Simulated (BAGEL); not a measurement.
# HF/STO-3G (density fitting with qzvpp-jkfit) run of GeSe (Germanium monoselenide)

What is the energy change on altering one bond length of GeSe (Germanium monoselenide) at HF/STO-3G (density fitting with qzvpp-jkfit)? 

The results are computed with BAGEL 1.2.2.

7 further runs of the same task are left out: 1 that didn't finish, 6 set aside as unsound or not needed.

## Step 1: The structure to begin with

GeSe: 2 atoms, total charge 0, spin state singlet. SMILES: `[Ge-]#[Se+]`. The bond length is the measured one.

Bond lengths: Ge1–Se2 2.135 Å.

## Step 2: The energy at HF/STO-3G (density fitting with qzvpp-jkfit)

Contents of input.json:

```json
{ "bagel": [

{
  "title": "molecule",
  "basis": "sto-3g",
  "df_basis": "qzvpp-jkfit",
  "angstrom": true,
  "geometry": [
    { "atom": "Ge", "xyz": [    0.000000,    0.000000,    0.000000 ] },
    { "atom": "Se", "xyz": [    0.000000,    0.000000,    2.134629 ] }
  ]
},
{ "title": "hf" },
{ "title": "print", "file": "orbitals.molden", "orbitals": true }

]}
```

Command:

```
$ BAGEL_NUM_THREADS=1 BAGEL input.json > input.out
```

Standard output:

```text
* using 1 threads per process

  ===============================================================
  ===============================================================

  *** Geometry ***

  { "atom" : "Ge", "xyz" : [      0.000000,      0.000000,      0.000000 ] },
  { "atom" : "Se", "xyz" : [      0.000000,      0.000000,      4.033864 ] },

  Number of auxiliary basis functions:      532

  Since a DF basis is specified, we compute 2- and 3-index integrals:
    o Being stored without compression. Storage requirement is 0.006 GB

  Number of basis functions:       36
  Number of electrons      :       66

    * METHOD: MOLECULE                             0.17

  *** RHF ***

  === Nuclear Repulsion ===
   269.7165667706

      * DIIS with orbital gradients will be used.

  === RHF iteration (sto-3g) ===
      0      -4425.21683937          0.01125035           0.04
      1      -4425.22708949          0.01396625           0.04
      2      -4425.31500476          0.00070682           0.04
      3      -4425.31538341          0.00015792           0.04
      4      -4425.31540452          0.00002511           0.04
      5      -4425.31540511          0.00000830           0.04
      6      -4425.31540519          0.00000114           0.04
      7      -4425.31540519          0.00000014           0.04
      8      -4425.31540519          0.00000005           0.04
      9      -4425.31540519          0.00000002           0.04
     10      -4425.31540519          0.00000000           0.04
    * SCF iteration converged.

    * Permanent dipole moment:
           (    0.000000,     0.000000,     1.049313) a.u.

    * METHOD: HF                                   0.57

    * METHOD: PRINT                                0.00

  ===============================================================
```

Wall time 0.91 s (1 thread of Arm Neoverse V2, shared host).

## Step 3: The distorted shape

Contents of calc.json:

```json
{ "bagel" : [

{
  "title" : "molecule",
  "basis" : "sto-3g",
  "df_basis" : "qzvpp-jkfit",
  "angstrom" : "true",
  "geometry" : [
    { "atom" : "Ge", "xyz" : [    0.000000,    0.000000,   -0.320171 ] },
    { "atom" : "Se", "xyz" : [    0.000000,    0.000000,    2.134629 ] }
  ]
},
{
  "title" : "hf"
},
{
  "title" : "print",
  "file" : "orbitals.molden",
  "orbitals" : "true"
}

]}
```

Command:

```
$ BAGEL_NUM_THREADS=1 BAGEL calc.json > calc.out
```

Standard output:

```text
* using 1 threads per process

  ===============================================================
  ===============================================================

  *** Geometry ***

  { "atom" : "Ge", "xyz" : [      0.000000,      0.000000,     -0.605036 ] },
  { "atom" : "Se", "xyz" : [      0.000000,      0.000000,      4.033864 ] },

  Number of auxiliary basis functions:      532

  Since a DF basis is specified, we compute 2- and 3-index integrals:
    o Being stored without compression. Storage requirement is 0.006 GB

  Number of basis functions:       36
  Number of electrons      :       66

    * METHOD: MOLECULE                             0.17

  *** RHF ***

  === Nuclear Repulsion ===
   234.5383759202

      * DIIS with orbital gradients will be used.

  === RHF iteration (sto-3g) ===
      0      -4425.04991466          0.01457401           0.04
      1      -4424.45147685          0.04415139           0.04
      2      -4425.23929996          0.00325234           0.04
      3      -4425.24539321          0.00042145           0.04
      4      -4425.24562314          0.00034400           0.04
      5      -4425.24577639          0.00008383           0.04
      6      -4425.24579175          0.00000866           0.04
      7      -4425.24579189          0.00000207           0.04
      8      -4425.24579189          0.00000066           0.04
      9      -4425.24579189          0.00000015           0.04
     10      -4425.24579189          0.00000004           0.04
     11      -4425.24579189          0.00000003           0.04
     12      -4425.24579189          0.00000000           0.04
    * SCF iteration converged.

    * Permanent dipole moment:
           (    0.000000,    -0.000000,     1.648590) a.u.

    * METHOD: HF                                   0.64

    * METHOD: PRINT                                0.00

  ===============================================================
```

Run time: 0.99 s. Hardware: 1 thread of Arm Neoverse V2, shared host.

## Step 4: What came out

Level: HF/STO-3G (density fitting with qzvpp-jkfit).

| quantity | value |
| --- | --- |
| first shape: total energy | -4425.31541 Eh |
| first shape: dipole moment | 2.67 D |
| first shape: HOMO energy | -6.68 eV |
| first shape: LUMO energy | 4.53 eV |
| first shape: HOMO–LUMO gap | 11.21 eV |
| distorted shape: total energy | -4425.24579 Eh |
| distorted shape: dipole moment | 4.19 D |
| distorted shape: HOMO energy | -5.22 eV |
| distorted shape: LUMO energy | 3.69 eV |
| distorted shape: HOMO–LUMO gap | 8.91 eV |
| energy change with the Ge1–Se2 bond stretched from 2.135 to 2.455 Å | 1.894 eV |

What this shows: With the Ge1–Se2 bond stretched from 2.135 to 2.455 Å the energy rises by 1.89 eV (44 kcal/mol). The first shape isn't relaxed at this level, so the change isn't measured from a minimum. The minimal basis adds a large error of its own.
